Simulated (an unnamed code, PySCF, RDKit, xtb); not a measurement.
# C3HAl+: from the formula to a structure, part 2 of 2

Given the formula C3HAl+ (charge +1, odd number of electrons) and nothing else, which arrangement of the atoms is the most stable in the gas at 298.15 K, and what are its properties?

xtb, the unnamed code and PySCF; isolated molecules. The steps go on from the part before.

## (12) Putting it together

Energies in kcal/mol from c895; G adds the thermal terms to the CCSD(T)/def2-SVP + MP2/def2-TZVPP - MP2/def2-SVP energy. The columns left of the relaxed level are at the tight-binding geometries.

| label | SMILES | spin | GFN2-xTB | HF/STO-3G | r2SCAN-D4/def2-SVP | B3LYP-D3(BJ)/def2-SVP | HF/def2-SVP | MP2/def2-SVP | CCSD(T)/def2-SVP + MP2/def2-TZVPP - MP2/def2-SVP | G | share at equilibrium | T1 |
| --- | --- | --- | --- | --- | --- | --- | --- | --- | --- | --- | --- | --- |
| c895 | [CH]1[c]2[Al+][c]21 | doublet | 0.0 | 0.0 | 0.0 | 0.0 | 0.0 | 0.0 | 0.0 | 0.0 | 99.1 % | 0.017 |
| c809a | [Al][c]1[c][cH+]1 | doublet | 10.6 | -15.5 | 9.2 | -0.9 | -1.4 | 11.4 | 5.0 | 2.8 | 0.9 % | 0.032 |
| c184a | [CH+]=C=[C][Al] | doublet | -10.2 | -41.7 | 0.2 | -3.5 | -8.3 | 30.0 | 11.0 | 8.1 | < 0.1 % | 0.074 |

Lowest found: c895, `[CH]1[c]2[Al+][c]21`, a doublet of point group C2v. Bond lengths: C1–C2 1.363 Å, C1–C3 1.504 Å, C2–C3 1.363 Å, C1–Al4 1.951 Å, C3–Al4 1.951 Å, C2–H5 1.094 Å. Angles: C1–C2–C3 67.0°, C2–C1–C3 56.5°, C2–C1–Al4 123.8°, C3–C1–Al4 67.3°, C1–C3–C2 56.5°, C1–C3–Al4 67.3°, C2–C3–Al4 123.8°, C1–Al4–C3 45.3°, C1–C2–H5 146.5°, C3–C2–H5 146.5°.

```xyz
5

C     0.1317   -0.6529    0.1532
C     0.1190    0.6700    0.4804
C    -0.5618    0.3990   -0.6686
Al   -0.7445   -1.3896   -1.4272
H     0.4406    1.4370    1.1908
```

## (13) Density, orbitals and dipole (PBE0/def2-TZVPD)

Input file input.yaml:

```yaml
crystal:
  periodic: [false, false, false]
  atoms:
    - {symbol: C, position_ang: [0.131654, -0.652862, 0.153219]}
    - {symbol: C, position_ang: [0.119034, 0.669957, 0.480396]}
    - {symbol: C, position_ang: [-0.561808, 0.399041, -0.668566]}
    - {symbol: Al, position_ang: [-0.744492, -1.389607, -1.427221]}
    - {symbol: H, position_ang: [0.440613, 1.436962, 1.190791]}
basis:
  gaussian: {orbitals: def2-TZVPD}
total_charge: 1
magnetization: {spin_polarized: true, initial_magnetization: 1}
hamiltonian: {xc: {name: PBE0}}
output: {forces: true, orbitals: {seedname: orbitals}}
```

Run with:

```
$ dft run input.yaml --threads 1 --pin off --max-ram 2610MiB --events-out events.jsonl --progress --plain --runs-dir runs
```

The log of the run, shortened:

```text
Warning: RAYON_NUM_THREADS=1 ignored (pool sized by the plan → 1); use --threads N
Functional definition: PBE0
  name "PBE0"
[...]
867 factors; their error is unknown
[...]
mean field -9705.58613901 eV, -356.6737119260 hartree, gradient 4.7e-5 eV, S^2 0.751439; 0 other end points of the search recorded, 0 dependent functions left out
[...]
reference -9705.58616627 eV, -356.6737129278 hartree; 16, 15 occupied and 147, 148 virtual orbitals, 867 factors
Total energy: -9705.58616627 eV, -356.6737129278 hartree
Atom 0 at     0.131654    -0.652862     0.153219 Å, force    -0.020674     0.194846     0.018370 eV/Å
Atom 1 at     0.119034     0.669957     0.480396 Å, force    -0.134224    -0.319950    -0.296424 eV/Å
Atom 2 at    -0.561808     0.399041    -0.668566 Å, force     0.104505     0.005014     0.166726 eV/Å
Atom 3 at    -0.744492    -1.389607    -1.427221 Å, force     0.164339     0.391940     0.363063 eV/Å
Atom 4 at     0.440613     1.436962     1.190791 Å, force    -0.113945    -0.271850    -0.251735 eV/Å
Dipole moment:    -0.133477    -0.318348    -0.294871 e Å
```

Run time: 25 s. Hardware: 1 thread of AMD EPYC (Zen 3), shared host.

## (14) Frequencies after a tight-binding relaxation (GFN2-xTB)

Input file start.xyz:

```xyz
5
c895
C      0.131654    -0.652862     0.153219
C      0.119034     0.669957     0.480396
C     -0.561808     0.399041    -0.668566
Al    -0.744492    -1.389607    -1.427221
H      0.440613     1.436962     1.190791
```

Run with:

```
$ xtb start.xyz --gfn 2 --ohess tight --chrg 1 --uhf 1
```

The log of the run, shortened:

```text
* xtb version 6.7.1
[...]
          :  # basis functions                  23          :
[...]
          :  # electrons                        15          :
[...]
          :  Hamiltonian                  GFN2-xTB          :
[...]
          :  net charge                          1          :
          :  unpaired electrons                  1          :
[...]
   *** convergence criteria satisfied after 18 iterations ***
[...]
   *** GEOMETRY OPTIMIZATION CONVERGED AFTER 10 ITERATIONS ***
[...]
   *** convergence criteria satisfied after 3 iterations ***
[...]
         ::                     SUMMARY                     ::
         :::::::::::::::::::::::::::::::::::::::::::::::::::::
         :: total energy              -7.278166314272 Eh    ::
         :: gradient norm              0.000149763524 Eh/a0 ::
         :: HOMO-LUMO gap              2.653775459627 eV    ::
         ::.................................................::
         :: SCC energy                -7.407740414843 Eh    ::
         :: -> isotropic ES            0.138211360702 Eh    ::
         :: -> anisotropic ES         -0.011354840090 Eh    ::
         :: -> anisotropic XC          0.007657849912 Eh    ::
         :: -> dispersion             -0.002292317909 Eh    ::
         :: repulsion energy           0.129574100571 Eh    ::
         :: add. restraining           0.000000000000 Eh    ::
         :: total charge               1.000000000000 e     ::
         :::::::::::::::::::::::::::::::::::::::::::::::::::::
[...]
         8        1.0014           -0.6278446             -17.0845 (HOMO)
         9                         -0.5303206             -14.4308 (LUMO)
[...]
     #   Z          covCN         q      C6AA      α(0)
     1   6 C        2.790    -0.016    28.396     8.729
     2   6 C        2.897     0.117    25.432     8.268
     3   6 C        2.790    -0.016    28.396     8.729
     4  13 Al       1.673     0.713   174.622    32.352
     5   1 H        0.926     0.202     1.087     1.631
[...]
          | TOTAL ENERGY               -7.278166314196 Eh   |
          | TOTAL ENTHALPY             -7.251112991429 Eh   |
          | TOTAL FREE ENERGY          -7.282097927296 Eh   |
          | GRADIENT NORM               0.000151024140 Eh/α |
[...]
```

## (15) Electronic excitations (TD-PBE0/def2-SVPD)

Input file input.py:

```python
from pyscf import gto, dft, tdscf

mol = gto.M(
    atom=[
    ('C', (0.131654, -0.652862, 0.153219)),
    ('C', (0.119034, 0.669957, 0.480396)),
    ('C', (-0.561808, 0.399041, -0.668566)),
    ('Al', (-0.744492, -1.389607, -1.427221)),
    ('H', (0.440613, 1.436962, 1.190791)),
],
    max_memory=1860,
    basis='def2-svpd',
    charge=1,
    verbose=3,
    spin=1,
)

ks = dft.UKS(mol)
ks.xc = 'pbe0'
ks = ks.density_fit(auxbasis='def2-universal-jkfit')
ks.grids.level = 2
ks.max_cycle = 100
ks.kernel()
if not ks.converged:
    ks = ks.newton().run(ks.mo_coeff, ks.mo_occ)

e_tot = ks.e_tot
print('E = %.10f Eh' % e_tot)

td = tdscf.TDA(ks)
td.nstates = 5
td.kernel()
td.analyze()
roots = td.e * 27.211386
osc = td.oscillator_strength()
print('state   eV      nm      f')
for i, (w, f) in enumerate(zip(roots, osc), 1):
    print('%3d %9.4f %8.1f %9.5f' % (i, w, 1239.842 / w, f))
```

Run with:

```
$ OMP_NUM_THREADS=1 python input.py
```

The log of the run:

```text
WARN: HOMO -0.215465396727318 >= LUMO -0.215465396727318

converged SCF energy = -356.468300886249  <S^2> = 0.75132778  2S+1 = 2.0013273
E = -356.4683008862 Eh
Excitation energies (eV)
[2.26974519 3.09571085 3.14472862 3.50853036 3.93199979]

** Excitation energies and oscillator strengths **
state   eV      nm      f
  1    2.2697    546.2   0.01626
  2    3.0957    400.5   0.00017
  3    3.1447    394.3   0.00767
  4    3.5085    353.4   0.00080
  5    3.9320    315.3   0.05327
```

The roots found:

| excited state | energy (eV) | strength |
| --- | --- | --- |
| 1 | 2.270 | 0.0163 |
| 2 | 3.096 | 0.0002 |
| 3 | 3.145 | 0.0077 |
| 4 | 3.509 | 0.0008 |
| 5 | 3.932 | 0.0533 |

## (16) One electron fewer at the same geometry (PBE0/def2-TZVPD)

input.yaml: that of step 13 with these lines changed.

```diff
@@ -9,6 +9,6 @@
 basis:
-  gaussian: {orbitals: def2-TZVPD}
-total_charge: 1
-magnetization: {spin_polarized: true, initial_magnetization: 1}
-hamiltonian: {xc: {name: PBE0}}
-output: {forces: true, orbitals: {seedname: orbitals}}
+  gaussian:
+    orbitals: def2-TZVPD
+hamiltonian:
+  xc: pbe0
+total_charge: 2
```

Run with:

```
$ dft run input.yaml --threads 1 --pin off --max-ram 2610MiB --events-out events.jsonl --progress --plain --runs-dir runs
```

The log of the run:

```text
Warning: RAYON_NUM_THREADS=1 ignored (pool sized by the plan → 1); use --threads N
[... 2 set-up lines as earlier in the session ...]
  parameter a = 0.25
  parameter kappa = 0.804
  parameter beta = 0.06672455060314922
  exchange = (1 - a)*pbe_x(kappa = kappa, mu = beta*pi^2/3) + a*exact_x
  correlation = pbe_c(beta = beta)
867 factors; their error is unknown
mean field evaluation 1: about -9669.7675 eV, gradient 8.5e1 eV
mean field evaluation 2: about -9537.6815 eV, gradient 2.0e2 eV
mean field evaluation 4: about -9682.6850 eV, gradient 4.0e1 eV
mean field evaluation 8: about -9689.7566 eV, gradient 5.8e-1 eV
mean field evaluation 16: about -9689.7721 eV, gradient 7.1e-4 eV
mean field -9689.77213531 eV, -356.0925580092 hartree, gradient 5.5e-5 eV, S^2 0.000000; 0 other end points of the search recorded, 0 dependent functions left out
reference -9689.77216322 eV, -356.0925590349 hartree; 15, 15 occupied and 148, 148 virtual orbitals, 867 factors
Total energy: -9689.77216322 eV, -356.0925590349 hartree
```

Wall time 16 s (1 thread of AMD EPYC (Zen 3), shared host).

Difference from the parent: 15.81 eV. Only this spin of the product was run; a higher spin can lie lower.

## (17) One electron more at the same geometry (PBE0/def2-TZVPD)

Input file input.yaml:

```yaml
crystal:
  periodic: [false, false, false]
  atoms:
    - symbol: C
      position_ang: [0.131654, -0.652862, 0.153219]
    - symbol: C
      position_ang: [0.119034, 0.669957, 0.480396]
    - symbol: C
      position_ang: [-0.561808, 0.399041, -0.668566]
    - symbol: Al
      position_ang: [-0.744492, -1.389607, -1.427221]
    - symbol: H
      position_ang: [0.440613, 1.436962, 1.190791]
basis:
  gaussian:
    orbitals: def2-TZVPD
total_charge: 0
scf:
  lower_state_search: "off"
hamiltonian:
  xc: {name: PBE0}
```

Run with:

```
$ dft run input.yaml --threads 1 --pin off --max-ram 2610MiB --events-out events.jsonl --progress --plain --runs-dir runs
```

The log of the run, shortened:

```text
Warning: RAYON_NUM_THREADS=1 ignored (pool sized by the plan → 1); use --threads N
[... 2 set-up lines as earlier in the session ...]
[...]
867 factors; their error is unknown
[...]
mean field -9713.49072893 eV, -356.9642002478 hartree, gradient 6.4e-6 eV, S^2 0.000000; 0 other end points of the search recorded, 0 dependent functions left out
reference -9713.49075681 eV, -356.9642012722 hartree; 16, 16 occupied and 147, 147 virtual orbitals, 867 factors
Total energy: -9713.49075681 eV, -356.9642012722 hartree
Checks for a lower state left out: stability, starts, cluster_reference, orbital_swaps, neighbouring_geometries, increment
```

It took 6 s on 1 thread of AMD EPYC (Zen 3), shared host.

Parent less the species with the added electron: 7.90 eV.

## (18) The quartet at the same geometry (PBE0/def2-TZVPD)

Input file input.yaml:

```yaml
crystal:
  periodic: [false, false, false]
  atoms:
    - {symbol: C, position_ang: [0.131654, -0.652862, 0.153219]}
    - {symbol: C, position_ang: [0.119034, 0.669957, 0.480396]}
    - {symbol: C, position_ang: [-0.561808, 0.399041, -0.668566]}
    - {symbol: Al, position_ang: [-0.744492, -1.389607, -1.427221]}
    - {symbol: H, position_ang: [0.440613, 1.436962, 1.190791]}
basis:
  gaussian:
    orbitals: def2-TZVPD
total_charge: 1
magnetization:
  spin_polarized: true
  initial_magnetization: 3
hamiltonian:
  xc: pbe0
```

Run with:

```
$ dft run input.yaml --threads 1 --pin off --max-ram 2610MiB --events-out events.jsonl --progress --plain --runs-dir runs
```

The log of the run, shortened:

```text
Warning: RAYON_NUM_THREADS=1 ignored (pool sized by the plan → 1); use --threads N
[... 7 set-up lines as earlier in the session ...]
867 factors; their error is unknown
mean field evaluation 1: about -9674.5731 eV, gradient 6.3e1 eV
mean field evaluation 2: about -9491.0703 eV, gradient 1.6e2 eV
mean field evaluation 4: about -9702.0656 eV, gradient 6.7e0 eV
mean field evaluation 8: about -9702.3505 eV, gradient 1.5e-1 eV
mean field evaluation 16: about -9702.3715 eV, gradient 5.0e-3 eV
mean field evaluation 32: about -9702.4455 eV, gradient 1.6e0 eV
mean field evaluation 64: about -9702.4759 eV, gradient 3.4e-3 eV
mean field -9702.47586842 eV, -356.5594115901 hartree, gradient 9.0e-6 eV, S^2 3.769418; 5 other end points of the search recorded, 0 dependent functions left out
reference -9702.47589797 eV, -356.5594126759 hartree; 17, 14 occupied and 146, 149 virtual orbitals, 867 factors
Total energy: -9702.47589797 eV, -356.5594126759 hartree
```

Run time: 2.8 min. Hardware: 1 thread of AMD EPYC (Zen 3), shared host; peak memory 0.49 GiB.

It lies 3.11 eV above the doublet.

## (19) Stability of the SCF solution (PBE0/def2-SVP)

Input file calc.py:

```python
from pyscf import gto, dft

system = gto.M(
    atom='''
C    0.131654  -0.652862   0.153219
C    0.119034   0.669957   0.480396
C   -0.561808   0.399041  -0.668566
Al  -0.744492  -1.389607  -1.427221
H    0.440613   1.436962   1.190791
''',
    max_memory=1860,
    verbose=3,
    basis='def2-svp',
    charge=1,
    spin=1,
)

mf = dft.UKS(system)
mf.xc = 'pbe0'
mf = mf.density_fit(auxbasis='def2-universal-jkfit')
mf.grids.level = 3
mf.max_cycle = 100
mf.kernel()
if not mf.converged:
    mf = mf.newton().run(mf.mo_coeff, mf.mo_occ)

e_tot = mf.e_tot
print('E = %.10f Eh' % e_tot)
mo_i, mo_e, stable_i, stable_e = mf.stability(internal=True, external=True, return_status=True)
print('stable: internal', stable_i, 'external', stable_e)
```

Run with:

```
$ OMP_NUM_THREADS=1 python calc.py
```

The log of the run:

```text
WARN: HOMO -0.21551402217341 >= LUMO -0.21551402217341

converged SCF energy = -356.462040204526  <S^2> = 0.75127717  2S+1 = 2.0012768
E = -356.4620402045 Eh
<class 'pyscf.df.df_jk.DFUKS'> wavefunction is stable in the internal stability analysis
<class 'pyscf.df.df_jk.DFUKS'> wavefunction is stable in the real -> complex stability analysis
<class 'pyscf.df.df_jk.DFUKS'> wavefunction has an UHF/UKS -> GHF/GKS instability
stable: internal True external False
```

The stability test raises a flag; for an open shell a flag towards a general spinor solution can be the free rotation of the spin.

## (20) Summary of results

This closing draws on all 2 parts.

| quantity | value |
| --- | --- |
| lowest structure found | [CH]1[c]2[Al+][c]21, doublet, C2v |
| next finalist | [Al][c]1[c][cH+]1, doublet, 2.8 kcal/mol higher in G |
| share at equilibrium, among the finalists | 99.1 % |
| funnel | 18 starts, 7 minima at GFN2-xTB, 4 screening runs, 3 relaxed, 3 ranked |
| harmonic wavenumbers, lowest and highest (B3LYP-D3(BJ)/def2-SVP) | 279 and 3241 cm⁻¹ |
| rotational constants, same geometry | 1.241, 0.1846, 0.1607 cm⁻¹ |
| HOMO energy (highest over α and β) (PBE0/def2-TZVPD) | -13.35 eV |
| LUMO energy (lowest over α and β) (PBE0/def2-TZVPD) | -9.96 eV |
| lowest excitation (TD-PBE0/def2-SVPD) | 2.27 eV (f = 0.016) |
| strongest of the states computed, same level | 3.93 eV (f = 0.053) |
| vertical ionisation energy (to the singlet ion of charge +2) | 15.81 eV |
| vertical recombination energy (electron added) | 7.90 eV |
| vertical quartet less doublet | +3.11 eV |

**Reading.** The lowest structure found is `[CH]1[c]2[Al+][c]21`. The margin, 2.8 kcal/mol, is modest. r2SCAN-D4/def2-SVP and MP2/def2-SVP already put its bonding pattern lowest among the structures in one piece; GFN2-xTB, HF/STO-3G, B3LYP-D3(BJ)/def2-SVP and HF/def2-SVP favour the doublet [CH+]=C=[C][Al]. A large T1 diagnostic among the finalists warns that one reference determinant may not suffice. It concerns: the finalist [CH+]=C=[C][Al] (doublet). The stability test raises a flag; for an open shell a flag towards a general spinor solution can be the free rotation of the spin. The search is not exhaustive (a finite list of starts, one conformer a finalist), so a lower isomer can't be ruled out.
